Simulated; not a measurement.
# Nb2Br: one candidate of a structure search

Aim: relax a trial structure of Nb2Br and see where it ends.

Program: an electronic-structure code. Level of theory: DFT PBE, scalar-relativistic, plane waves, PAW. These are calculated values, not measurements.

1 further run of the same task is left out (it didn't finish).

## Step 1: The structure to begin with

The structure is tetragonal, space group P4/mmm (No. 123). Conventional cell: a = 5.110 Å, b = 5.110 Å, c = 2.708 Å, α = 90.00°, β = 90.00°, γ = 90.00°. Nb (site symmetry mmm) is surrounded by 2 Nb at 2.71 Å and 4 Br at 2.89 Å. Around Br (site symmetry 4/mmm) lie 2 Br at 2.71 Å and 8 Nb at 2.89 Å.

As a file:

```cif
data_structure
_symmetry_space_group_name_H-M 'P4/mmm'
_symmetry_Int_Tables_number 123
_cell_length_a 5.1105
_cell_length_b 5.1105
_cell_length_c 2.7080
_cell_angle_alpha 90.000
_cell_angle_beta 90.000
_cell_angle_gamma 90.000
_cell_volume 70.72
loop_
_atom_site_label
_atom_site_type_symbol
_atom_site_symmetry_multiplicity
_atom_site_Wyckoff_symbol
_atom_site_fract_x
_atom_site_fract_y
_atom_site_fract_z
_atom_site_occupancy
Nb1 Nb 2 e 0.50000 0.00000 0.50000 1
Br1 Br 1 a 0.00000 0.00000 0.00000 1
```

Recipe of the guess: random cell by space group and Wyckoff sites (P4/mmm, No. 123). Lengths come from tabulated atomic sizes and are only a guess.

## Step 2: The guess as it stands, on a coarse mesh

Input file input.yaml:

```yaml
crystal:
  lattice:
    - [5.11048356, 0.0, 0.0]
    - [0.0, 5.11048356, 0.0]
    - [0.0, 0.0, 2.70796302]
  atoms:
    - { symbol: Nb, position: [0.5, 0.0, 0.5] }
    - { symbol: Nb, position: [0.0, 0.5, 0.5] }
    - { symbol: Br, position: [0.0, 0.0, 0.0] }
basis:
  ecutwfc: 420
kpoints:
  mp_grid: { grid: [4, 4, 6] }
hamiltonian:
  xc: pbe
scf:
  occupations: { method: gaussian, width: 0.1 }
  lower_state_search: "off"
output:
  forces: true
  stress: true
  eigenvalues: true
```

Started as:

```bash
$ dft run input.yaml --threads 1 --pin off --max-ram 2048MiB --backend cpu --events-out ev --progress --plain --runs-dir out
```

Standard output, cut to the lines that bear on the results:

```text
[...]
SCF converged after 7 iterations
Free energy (F): -11883.293287 eV
[...]
E sigma→0 (E₀):  -11883.282238 eV
Entropy (-TS):   -0.022097 eV (-7.366 meV/atom)
Fermi energy:    11.793645 eV
[...]
--- Forces (eV/Å), atoms counted from 1 ---
  atom   1  Nb     0.00000000     0.00000000     0.00000000
  atom   2  Nb    -0.00000000     0.00000000     0.00000000
  atom   3  Br     0.00000000    -0.00000000     0.00000000
[...]
--- Stress (GPa, compression-positive) ---
      -14.249423       0.000000       0.000000
        0.000000     -14.249423       0.000000
        0.000000       0.000000      13.882283
  P = ⅓ Tr σ = -4.8722 GPa (-48.722 kbar)
--- Band table (eV; the first three rows and the last of 24) ---
  k-point 0: bands = ["-43.5146", "-43.5029", "-19.8144", "-19.8144", "-19.5079", "-19.5079", "-18.6691", "-18.6582", "-7.1373", "4.9777", "4.9777", "8.1551", "8.9627", "9.4147", "9.5491", "11.0983", "12.0718", "12.5510", "13.5780", "14.2514", "14.2514"]
[...]
```

Wall time 1.2 s (1 thread of Intel Xeon Platinum 8559C (Emerald Rapids), shared host); peak memory 0.39 GiB.

The probe gives pressure -4.9 GPa, largest force 0.00 eV/Å, gap on this mesh none (metal). A guess like this is first relaxed loosely on the coarse mesh.

## Step 3: Coarse relaxation

Changes to input.yaml since step 2:

```diff
@@ -22 +22,6 @@
   eigenvalues: true
+relax:
+  adjacent_minimum: "off"
+  f_tol: 0.04
+  max_steps: 70
+  cell: { stress_tol: 0.4 }
```

Started as:

```bash
$ dft run input.yaml --threads 1 --pin off --max-ram 2048MiB --backend cpu --events-out ev --progress --plain --runs-dir out
```

Standard output:

```text
Warning: RAYON_NUM_THREADS=1 ignored (pool sized by the plan → 1); use --threads N
Engine: dft, x86_64-unknown-linux-gnu
Pseudopotentials: kind: paw
Pseudopotential: Nb, paw, valence charge 13, recommended cutoff 420 eV (normal), Nb.paw
Pseudopotential: Br, paw, valence charge 7, recommended cutoff 420 eV (normal), Br.paw
Functional definition: PBE
  parameter kappa = 0.804
  parameter beta = 0.06672455060314922
  exchange = pbe_x(kappa = kappa, mu = beta*pi^2/3)
  correlation = pbe_c(beta = beta)
Crystal: 3 atoms, lattice volume = 70.724 Å³
Basis set: ecut = 420 eV, 1385 PW (Γ), exchange–correlation on 72×72×40 points (8 copies of the dense FFT grid, shifted against one another)
Bands: 21, of which v1, the nominal top of the filled ones, is band 17 counted from 1 (16 counted from 0)
Symmetry: 16 space group operations
Space group: P4/mmm (ITA 123), of the structure as read, at distance tolerance 4.1e-5 Å
k-points: 24 of 96
Non-local potential: Nb, projectors of the file, l = 0: 3, l = 1: 2, l = 2: 2, l = 3: 1
Non-local potential: Br, projectors of the file, l = 0: 2, l = 1: 2, l = 2: 2
PAW form: soft (Blöchl's): semilocal exchange-correlation on the pseudo side does not see the compensation charge
PAW one-centre angular grid: Nb, 590 points (default); XC on 64 Gauss nodes
PAW one-centre angular grid: Br, 110 points (default); XC on 64 Gauss nodes
Initial density: superposition of atomic densities (neutral atoms: chi_scale 0, normalization atom), corrected by the library's trained network
Initial wavefunctions: pseudopotential atomic-orbital guess
Functional: x = pbe(κ = 0.804, μ = 0.2195149727645171), c = pbe(β = 0.06672455060314922)
SCF iter   1: F=—  HF=-11883.331310 eV  |F-HF|=—  |Δ(HF+E_count)|=         —  Δρ=9.28e-3  dr2=1.25e-1  ethr=1.77e-3  ⟨swp⟩=6.1  Hψ=2370  notcnv=0
preconditioner: auto → Kerker (q_TF=auto, 2.403 Å⁻¹)  [metal: Δε(μ)=0.021 eV  Ē_g=5.330 eV  σ=0.100 eV  W_gap=0.12  n_scr=10 (ndim 8)  ℏωp=17.7 eV  f_vac=0.000  D(μ)=4.34/eV (n_scr^D=38)]
SCF iter   2: F=—  HF=-11883.307930 eV  |F-HF|=—  |Δ(HF+E_count)|=   2.34e-2  Δρ=5.23e-3  dr2=5.05e-2  ethr=3.79e-4  ⟨swp⟩=1.2  Hψ=703  notcnv=0
SCF iter   3: F=—  HF=-11883.294080 eV  |F-HF|=—  |Δ(HF+E_count)|=   1.38e-2  Δρ=1.40e-3  dr2=3.62e-3  ethr=1.53e-4  ⟨swp⟩=2.1  Hψ=625  notcnv=0
SCF iter   4: F=—  HF=-11883.293318 eV  |F-HF|=—  |Δ(HF+E_count)|=   7.62e-4  Δρ=4.54e-4  dr2=3.22e-4  ethr=1.10e-5  ⟨swp⟩=2.2  Hψ=604  notcnv=0
SCF iter   5: F=—  HF=-11883.293313 eV  |F-HF|=—  |Δ(HF+E_count)|=   5.26e-6  Δρ=1.32e-4  dr2=1.65e-5  ethr=9.76e-7  ⟨swp⟩=2.0  Hψ=652  notcnv=0
SCF iter   6: F=—  HF=-11883.293286 eV  |F-HF|=—  |Δ(HF+E_count)|=   2.68e-5  Δρ=3.69e-5  dr2=9.49e-7  ethr=5.00e-8  ⟨swp⟩=2.0  Hψ=680  notcnv=0  defer=1
SCF iter   7: F=-11883.293287 eV  HF=-11883.293287 eV  |F-HF|=2.79e-8  |Δ(HF+E_count)|=   7.63e-7  Δρ=8.77e-6  dr2=6.62e-8  ethr=3.03e-10  ⟨swp⟩=7.0  Hψ=2401  notcnv=0
SCF 1 converged in 7 iterations: F = -11883.293287 eV  dr2 = 6.62e-8
relax step   1: F+E_penalty+E_count = -11883.29328701 eV  Δ(F+E_penalty+E_count) = +0.000e0 eV  max|allowed force component| = 1.515e-28 eV/Å  Δτ_max = 0.0000 Å  P = -4.872 GPa  Ω = 70.724 Å³  (7 SCF iters, dr2 threshold 1.00e-7 eV, accepted)
Crystal: 3 atoms, lattice volume = 66.508 Å³
Basis set: ecut = 420 eV, 1317 PW (Γ), exchange–correlation on 72×72×40 points (8 copies of the dense FFT grid, shifted against one another)
Initial density: handed on by an earlier stage of this run
Initial wavefunctions: those handed on with the density
iter 1 solved again at ethr=4.65e-4 eV; its pass at ethr=3.10e-3 eV (dr2=1.54e-1 eV) is discarded
SCF iter   1: F=—  HF=-11884.094725 eV  |F-HF|=—  |Δ(HF+E_count)|=         —  Δρ=1.28e-2  dr2=1.54e-1  ethr=4.65e-4  ⟨swp⟩=1.0  Hψ=3271  notcnv=0
preconditioner: auto → Kerker (q_TF=auto, 2.428 Å⁻¹)  [metal: Δε(μ)=0.004 eV  Ē_g=6.051 eV  σ=0.100 eV  W_gap=0.02  n_scr=10 (ndim 8)  ℏωp=18.6 eV  f_vac=0.000  D(μ)=4.11/eV (n_scr^D=38)]
SCF iter   2: F=—  HF=-11884.062379 eV  |F-HF|=—  |Δ(HF+E_count)|=   3.23e-2  Δρ=7.02e-3  dr2=5.73e-2  ethr=4.65e-4  ⟨swp⟩=1.0  Hψ=504  notcnv=0
SCF iter   3: F=—  HF=-11884.043532 eV  |F-HF|=—  |Δ(HF+E_count)|=   1.88e-2  Δρ=1.44e-3  dr2=3.10e-3  ethr=1.74e-4  ⟨swp⟩=2.3  Hψ=736  notcnv=0
SCF iter   4: F=—  HF=-11884.042809 eV  |F-HF|=—  |Δ(HF+E_count)|=   7.23e-4  Δρ=4.09e-4  dr2=2.18e-4  ethr=9.39e-6  ⟨swp⟩=2.2  Hψ=729  notcnv=0
SCF iter   5: F=—  HF=-11884.042762 eV  |F-HF|=—  |Δ(HF+E_count)|=   4.73e-5  Δρ=1.19e-4  dr2=1.80e-5  ethr=6.61e-7  ⟨swp⟩=2.0  Hψ=633  notcnv=0
SCF iter   6: F=—  HF=-11884.042761 eV  |F-HF|=—  |Δ(HF+E_count)|=   9.88e-7  Δρ=2.48e-5  dr2=3.20e-7  ethr=5.44e-8  ⟨swp⟩=2.0  Hψ=634  notcnv=0
SCF iter   7: F=-11884.042761 eV  HF=-11884.042761 eV  |F-HF|=1.05e-8  |Δ(HF+E_count)|=   2.06e-7  Δρ=5.40e-6  dr2=2.37e-8  ethr=9.09e-10  ⟨swp⟩=6.9  Hψ=2146  notcnv=0
SCF 2 converged in 7 iterations: F = -11884.042761 eV  dr2 = 2.37e-8
relax step   2: F+E_penalty+E_count = -11884.04276113 eV  Δ(F+E_penalty+E_count) = -7.495e-1 eV  max|allowed force component| = 1.208e-28 eV/Å  Δτ_max = 0.0000 Å  P = -5.958 GPa  Ω = 66.508 Å³  energy of the carried Pulay correction = +5.255e-4 eV  (7 SCF iters, dr2 threshold 3.00e-7 eV, accepted)
Crystal: 3 atoms, lattice volume = 60.565 Å³
Basis set: ecut = 420 eV, 1161 PW (Γ), exchange–correlation on 72×72×40 points (8 copies of the dense FFT grid, shifted against one another)
iter 1 solved again at ethr=3.08e-4 eV; its pass at ethr=3.10e-3 eV (dr2=1.02e-1 eV) is discarded
SCF iter   1: F=—  HF=-11884.447192 eV  |F-HF|=—  |Δ(HF+E_count)|=         —  Δρ=1.10e-2  dr2=1.03e-1  ethr=3.08e-4  ⟨swp⟩=1.0  Hψ=3213  notcnv=0
preconditioner: auto → none  [insulator: Δε(μ)=0.102 eV  Ē_g=6.746 eV  σ=0.100 eV  W_gap=0.51  n_scr=10 (ndim 8)  ℏωp=19.7 eV  f_vac=0.000  D(μ)=2.24/eV (n_scr^D=10)  ε∞_Penn≈9.5]
SCF iter   2: F=—  HF=-11884.413132 eV  |F-HF|=—  |Δ(HF+E_count)|=   3.41e-2  Δρ=3.00e-3  dr2=4.35e-3  ethr=3.08e-4  ⟨swp⟩=2.0  Hψ=756  notcnv=0
SCF iter   3: F=—  HF=-11884.412221 eV  |F-HF|=—  |Δ(HF+E_count)|=   9.11e-4  Δρ=1.03e-3  dr2=4.81e-4  ethr=1.32e-5  ⟨swp⟩=2.5  Hψ=967  notcnv=0  defer=1
SCF iter   4: F=—  HF=-11884.412164 eV  |F-HF|=—  |Δ(HF+E_count)|=   5.76e-5  Δρ=3.81e-4  dr2=3.56e-5  ethr=1.46e-6  ⟨swp⟩=2.0  Hψ=669  notcnv=0  defer=1
SCF iter   5: F=—  HF=-11884.412166 eV  |F-HF|=—  |Δ(HF+E_count)|=   2.73e-6  Δρ=4.32e-5  dr2=5.90e-7  ethr=1.08e-7  ⟨swp⟩=2.3  Hψ=781  notcnv=0  defer=1
SCF iter   6: F=-11884.412166 eV  HF=-11884.412167 eV  |F-HF|=2.29e-8  |Δ(HF+E_count)|=   1.46e-7  Δρ=1.25e-5  dr2=6.64e-8  ethr=9.09e-10  ⟨swp⟩=7.3  Hψ=2395  notcnv=0
SCF 3 converged in 6 iterations: F = -11884.412166 eV  dr2 = 6.64e-8
relax step   3: F+E_penalty+E_count = -11884.41216648 eV  Δ(F+E_penalty+E_count) = -3.694e-1 eV  max|allowed force component| = 1.302e-29 eV/Å  Δτ_max = 0.0000 Å  P = +0.300 GPa  Ω = 60.565 Å³  energy of the carried Pulay correction = +1.267e-3 eV  (6 SCF iters, dr2 threshold 3.00e-7 eV, accepted)
Crystal: 3 atoms, lattice volume = 58.454 Å³
iter 1 solved again at ethr=2.18e-4 eV; its pass at ethr=3.10e-3 eV (dr2=7.20e-2 eV) is discarded
SCF iter   1: F=—  HF=-11884.514821 eV  |F-HF|=—  |Δ(HF+E_count)|=         —  Δρ=9.38e-3  dr2=7.30e-2  ethr=2.18e-4  ⟨swp⟩=1.1  Hψ=3242  notcnv=0
preconditioner: auto → Kerker (q_TF=auto, 2.480 Å⁻¹)  [metal: Δε(μ)=0.057 eV  Ē_g=6.980 eV  σ=0.100 eV  W_gap=0.31  n_scr=10 (ndim 8)  ℏωp=20.0 eV  f_vac=0.000  D(μ)=3.38/eV (n_scr^D=38)]
SCF iter   2: F=—  HF=-11884.498689 eV  |F-HF|=—  |Δ(HF+E_count)|=   1.61e-2  Δρ=5.35e-3  dr2=2.68e-2  ethr=2.18e-4  ⟨swp⟩=1.0  Hψ=504  notcnv=0
SCF iter   3: F=—  HF=-11884.489589 eV  |F-HF|=—  |Δ(HF+E_count)|=   9.10e-3  Δρ=1.00e-3  dr2=8.01e-4  ethr=8.13e-5  ⟨swp⟩=2.4  Hψ=762  notcnv=0
SCF iter   4: F=—  HF=-11884.489443 eV  |F-HF|=—  |Δ(HF+E_count)|=   1.47e-4  Δρ=2.21e-4  dr2=3.45e-5  ethr=2.43e-6  ⟨swp⟩=2.5  Hψ=748  notcnv=0
SCF iter   5: F=—  HF=-11884.489458 eV  |F-HF|=—  |Δ(HF+E_count)|=   1.53e-5  Δρ=5.30e-5  dr2=2.83e-6  ethr=1.04e-7  ⟨swp⟩=2.3  Hψ=684  notcnv=0
SCF iter   6: F=-11884.489458 eV  HF=-11884.489458 eV  |F-HF|=9.76e-8  |Δ(HF+E_count)|=   3.41e-7  Δρ=1.71e-5  dr2=2.92e-7  ethr=9.09e-10  ⟨swp⟩=7.0  Hψ=2381  notcnv=0
the search or the solves at the SCF's close seem to have found levels that the self-consistency loop had missed (the run counts 1). By its estimate they hold under 1e-12 electrons; where the run keeps them, the occupations were computed again with them
SCF 4 converged in 6 iterations: F = -11884.489458 eV  dr2 = 2.92e-7
relax step   4: F+E_penalty+E_count = -11884.48945755 eV  Δ(F+E_penalty+E_count) = -7.729e-2 eV  max|allowed force component| = 1.052e-29 eV/Å  Δτ_max = 0.0000 Å  P = +2.938 GPa  Ω = 58.454 Å³  energy of the carried Pulay correction = +1.576e-3 eV  (6 SCF iters, dr2 threshold 3.00e-7 eV, accepted)
Crystal: 3 atoms, lattice volume = 59.918 Å³
iter 1 solved again at ethr=4.82e-6 eV; its pass at ethr=3.10e-3 eV (dr2=1.59e-3 eV) is discarded
SCF iter   1: F=—  HF=-11884.502080 eV  |F-HF|=—  |Δ(HF+E_count)|=         —  Δρ=1.22e-3  dr2=1.71e-3  ethr=4.82e-6  ⟨swp⟩=2.3  Hψ=3023  notcnv=0
preconditioner: auto → Kerker (q_TF=auto, 2.470 Å⁻¹)  [metal: Δε(μ)=0.057 eV  Ē_g=6.854 eV  σ=0.100 eV  W_gap=0.30  n_scr=10 (ndim 8)  ℏωp=19.8 eV  f_vac=0.000  D(μ)=2.73/eV (n_scr^D=22)]
SCF iter   2: F=—  HF=-11884.501793 eV  |F-HF|=—  |Δ(HF+E_count)|=   2.88e-4  Δρ=6.95e-4  dr2=6.05e-4  ethr=4.82e-6  ⟨swp⟩=1.6  Hψ=538  notcnv=0
SCF iter   3: F=—  HF=-11884.501639 eV  |F-HF|=—  |Δ(HF+E_count)|=   1.54e-4  Δρ=1.42e-4  dr2=2.15e-5  ethr=1.83e-6  ⟨swp⟩=2.0  Hψ=686  notcnv=0
SCF iter   4: F=—  HF=-11884.501659 eV  |F-HF|=—  |Δ(HF+E_count)|=   2.02e-5  Δρ=3.70e-5  dr2=2.06e-6  ethr=6.52e-8  ⟨swp⟩=2.0  Hψ=684  notcnv=0
iter 5 did not close the SCF: its close was put off for the readings that it lacked (scf_convergence_deferred on its scf_iter line)
SCF iter   5: F=-11884.501658 eV  HF=-11884.501658 eV  |F-HF|=8.94e-8  |Δ(HF+E_count)|=   3.99e-7  Δρ=1.40e-5  dr2=1.97e-7  ethr=6.25e-9  ⟨swp⟩=2.0  Hψ=695  notcnv=0
SCF iter   6: F=-11884.501658 eV  HF=-11884.501658 eV  |F-HF|=8.60e-10  |Δ(HF+E_count)|=   2.87e-8  Δρ=3.14e-6  dr2=7.64e-9  ethr=5.98e-10  ⟨swp⟩=3.2  Hψ=1901  notcnv=0
SCF 5 converged in 6 iterations: F = -11884.501658 eV  dr2 = 7.64e-9
relax step   5: F+E_penalty+E_count = -11884.50165831 eV  Δ(F+E_penalty+E_count) = -1.220e-2 eV  max|allowed force component| = 1.543e-28 eV/Å  Δτ_max = 0.0000 Å  P = -0.121 GPa  Ω = 59.918 Å³  energy of the carried Pulay correction = +1.394e-3 eV  (6 SCF iters, dr2 threshold 3.00e-7 eV, accepted)
Basis set: ecut = 420 eV, 1161 PW (Γ), exchange–correlation on 64×64×40 points (8 copies of the dense FFT grid, shifted against one another)
Initial wavefunctions: pseudopotential atomic-orbital guess (no wavefunctions were taken with the density)
iter 1 solved again at ethr=1.19e-7 eV; its pass at ethr=3.10e-3 eV (dr2=3.92e-5 eV) is discarded
SCF iter   1: F=—  HF=-11884.501047 eV  |F-HF|=—  |Δ(HF+E_count)|=         —  Δρ=2.03e-4  dr2=2.63e-6  ethr=1.19e-7  ⟨swp⟩=4.0  Hψ=4082  notcnv=0
preconditioner: auto → Kerker (q_TF=auto, 2.470 Å⁻¹)  [metal: Δε(μ)=0.059 eV  Ē_g=6.855 eV  σ=0.100 eV  W_gap=0.30  n_scr=10 (ndim 8)  ℏωp=19.8 eV  f_vac=0.000  D(μ)=2.71/eV (n_scr^D=22)]
SCF iter   2: F=—  HF=-11884.501051 eV  |F-HF|=—  |Δ(HF+E_count)|=   3.63e-6  Δρ=1.06e-4  dr2=6.91e-7  ethr=7.96e-9  ⟨swp⟩=2.1  Hψ=815  notcnv=0
SCF iter   3: F=—  HF=-11884.501053 eV  |F-HF|=—  |Δ(HF+E_count)|=   2.45e-6  Δρ=4.98e-6  dr2=3.81e-9  ethr=2.09e-9  ⟨swp⟩=3.0  Hψ=943  notcnv=0
iter 4 did not close the SCF: its close was put off for the readings that it lacked (scf_convergence_deferred on its scf_iter line)
SCF iter   4: F=-11884.501053 eV  HF=-11884.501053 eV  |F-HF|=1.09e-11  |Δ(HF+E_count)|=   3.64e-9  Δρ=4.93e-7  dr2=1.73e-10  ethr=1.15e-11  ⟨swp⟩=2.5  Hψ=865  notcnv=0
iter 5 did not close the SCF: its close was put off for the readings that it lacked (scf_convergence_deferred on its scf_iter line)
SCF iter   5: F=-11884.501053 eV  HF=-11884.501053 eV  |F-HF|=3.64e-12  |Δ(HF+E_count)|=  1.27e-11  Δρ=1.71e-7  dr2=2.98e-11  ethr=1.00e-12  ⟨swp⟩=1.0  Hψ=505  notcnv=0
SCF iter   6: F=-11884.501053 eV  HF=-11884.501053 eV  |F-HF|=1.82e-12  |Δ(HF+E_count)|=  1.82e-12  Δρ=4.31e-8  dr2=2.24e-12  ethr=1.00e-12  ⟨swp⟩=2.1  Hψ=1301  notcnv=0
SCF 6 converged in 6 iterations: F = -11884.501053 eV  dr2 = 2.24e-12
relax step   6: F+E_penalty+E_count = -11884.50105346 eV  Δ(F+E_penalty+E_count) = +6.049e-4 eV  max|allowed force component| = 1.371e-28 eV/Å  Δτ_max = 0.0000 Å  P = -0.123 GPa  Ω = 59.918 Å³  stress off target by 2.02e-1 GPa  SCF on the basis re-selected at this cell (its energy is not comparable with the rows above)  (6 SCF iters)
basis re-selected at this cell: Δ(F+E_penalty+E_count) = +6.049e-4 eV, ΔP = -0.002 GPa vs the last step (what re-selecting the basis moved, of the pressure what is left beyond the Pulay correction that the steps carried, after the strain that the cell walked since its last selection, with what the two solves' SCF thresholds leave and, on support functions, any second-order correction that the steps lacked; it is no measure of the basis error at this ecutwfc). The dense FFT grid was sized anew with the basis: this SCF ran on 32×32×20 points, the steps before it on 36×36×20, so part of this shift can come from that change (see relax.cell in the input reference). This SCF's stress stands 2.02e-1 GPa from its target on what of the cell is left free (relax.cell.stress_tol is 4.00e-1 GPa) and its largest allowed force component is 1.37e-28 eV/Å (relax.f_tol is 4.00e-2 eV/Å): within both
SCF converged after 6 iterations
Free energy (F): -11884.501053 eV
Harris-Foulkes:  -11884.501053 eV  (|F-HF|=1.82e-12)
Internal energy: -11884.487486 eV  (E = F + TS)
E sigma→0 (E₀):  -11884.494270 eV
Entropy (-TS):   -0.013568 eV (-4.523 meV/atom)
Fermi energy:    14.771507 eV
--- Per-component energies (eV) ---
  E_band       = -207.524865
  E_kinetic    = 923.995949
  E_local      = -1938.484591  (includes V_loc(G=0)·N_el)
  E_nonlocal   = 313.983695
  E_hartree    = 624.393442
  E_xc         = -614.069022
  E_vxc        = -528.042087  (∫ρ·V_xc dr)
  E_paw        = -8394.873564  (= ΣΔE_a)
  E_vpaw       = -227.764709  (= ΣTr[D̂ρ^β])
  E_aug_tail   = 0.000013  (compensation charges beyond the density's cutoff)
  E_ewald      = -2799.433408
  E_smearing   = -0.013568  (= −TS)
  E_closure    = -0.000000  (closes the sum)
  Σ components = -11884.501053   (vs F -11884.501053, Δ=0.00e0)
--- Forces (eV/Å), atoms counted from 1 ---
  atom   1  Nb    -0.00000000     0.00000000     0.00000000
  atom   2  Nb    -0.00000000     0.00000000     0.00000000
  atom   3  Br     0.00000000    -0.00000000     0.00000000
  max |Σ_I F_I| component: 3.85e-28 eV/Å
--- Stress (GPa, compression-positive) ---
       -0.202382      -0.000000       0.000000
       -0.000000      -0.202382       0.000000
        0.000000       0.000000       0.035152
  P = ⅓ Tr σ = -0.1232 GPa (-1.232 kbar)
--- Band table (eV; the first three rows and the last of 24) ---
  k-point 0: bands = ["-40.5477", "-40.4844", "-16.8792", "-16.8792", "-16.4125", "-16.4125", "-16.3111", "-16.2466", "-5.0013", "7.6681", "7.6681", "10.5217", "11.0177", "11.7319", "11.9587", "12.0000", "15.2806", "15.2806", "15.8549", "16.2490", "17.2705"]
  k-point 1: bands = ["-40.5290", "-40.4666", "-16.8512", "-16.8512", "-16.5082", "-16.4222", "-16.3949", "-16.3949", "-4.6575", "7.3906", "7.3906", "8.3791", "11.2832", "11.9821", "13.0428", "13.0724", "15.5020", "15.5020", "16.2513", "16.2513", "16.3860"]
  k-point 2: bands = ["-40.4913", "-40.4306", "-16.8852", "-16.7947", "-16.7947", "-16.7614", "-16.3593", "-16.3593", "-3.8367", "5.4569", "6.8550", "6.8550", "12.4449", "12.5693", "14.6886", "14.6886", "15.0447", "15.8940", "16.6920", "16.7667", "16.7667"]
  k-point 23: bands = ["-40.4418", "-40.4418", "-16.9845", "-16.9845", "-16.9390", "-16.5919", "-16.5004", "-16.2329", "-3.7651", "5.7816", "8.2638", "8.2638", "11.3614", "12.1488", "12.1488", "13.5756", "14.7240", "15.2237", "15.2237", "15.3726", "18.2752"]
--- Relaxed structure (5 steps of the walk, 5 accepted, 1 SCFs on fresh bases) ---
  F+E_penalty+E_count = -11884.50105346 eV   max|allowed force component| = 1.371e-28 eV/Å   (the final SCF, on the basis selected at the relaxed cell)
  cell:  # Å, volume = 59.9178 Å³
    - [4.501574534333078, 9.996075586552886e-33, 0.0]
    - [9.520071987193226e-33, 4.501574534333078, 0.0]
    - [0.0, 0.0, 2.9568348555901043]
  atoms:
    - { symbol: Nb, position: [0.5, 6.305512598213215e-36, 0.5000000000000001] }
    - { symbol: Nb, position: [-8.029653197660475e-34, 0.5, 0.5000000000000001] }
    - { symbol: Br, position: [1.2305992957604351e-33, -3.447177120813074e-36, 0.0] }
```

It took 9.3 s on 1 thread of Intel Xeon Platinum 8559C (Emerald Rapids), shared host; peak memory 0.41 GiB.

The steps of the relaxation:

```csv
step,energy from step 1 (eV/cell),largest force component (eV/Å),pressure (GPa),volume (Å³)
1,0.0000,0.0000,-4.87,70.72
2,-0.7495,0.0000,-5.96,66.51
3,-1.1189,0.0000,0.30,60.56
4,-1.1962,0.0000,2.94,58.45
5,-1.2084,0.0000,-0.12,59.92
6,-1.2078,0.0000,-0.12,59.92
```

Step 1 is the start. Step 6 repeats the geometry before it on a plane-wave basis chosen anew for that cell, so its energy need not be comparable with the rows above.

|  | before | after | change |
| --- | --- | --- | --- |
| a (Å) | 5.110 | 4.502 | -11.9 % |
| b (Å) | 5.110 | 4.502 | -11.9 % |
| c (Å) | 2.708 | 2.957 | +9.2 % |
| volume (Å³/atom) | 23.57 | 19.97 | -15.3 % |
| shortest distance (Å) | 2.708 | 2.693 | -0.6 % |
| space group (0.01 Å) | P4/mmm | P4/mmm | same |

The run keeps the 16 symmetry operations of the start, so it could not have lowered the symmetry.

[end of part 1 of 2]
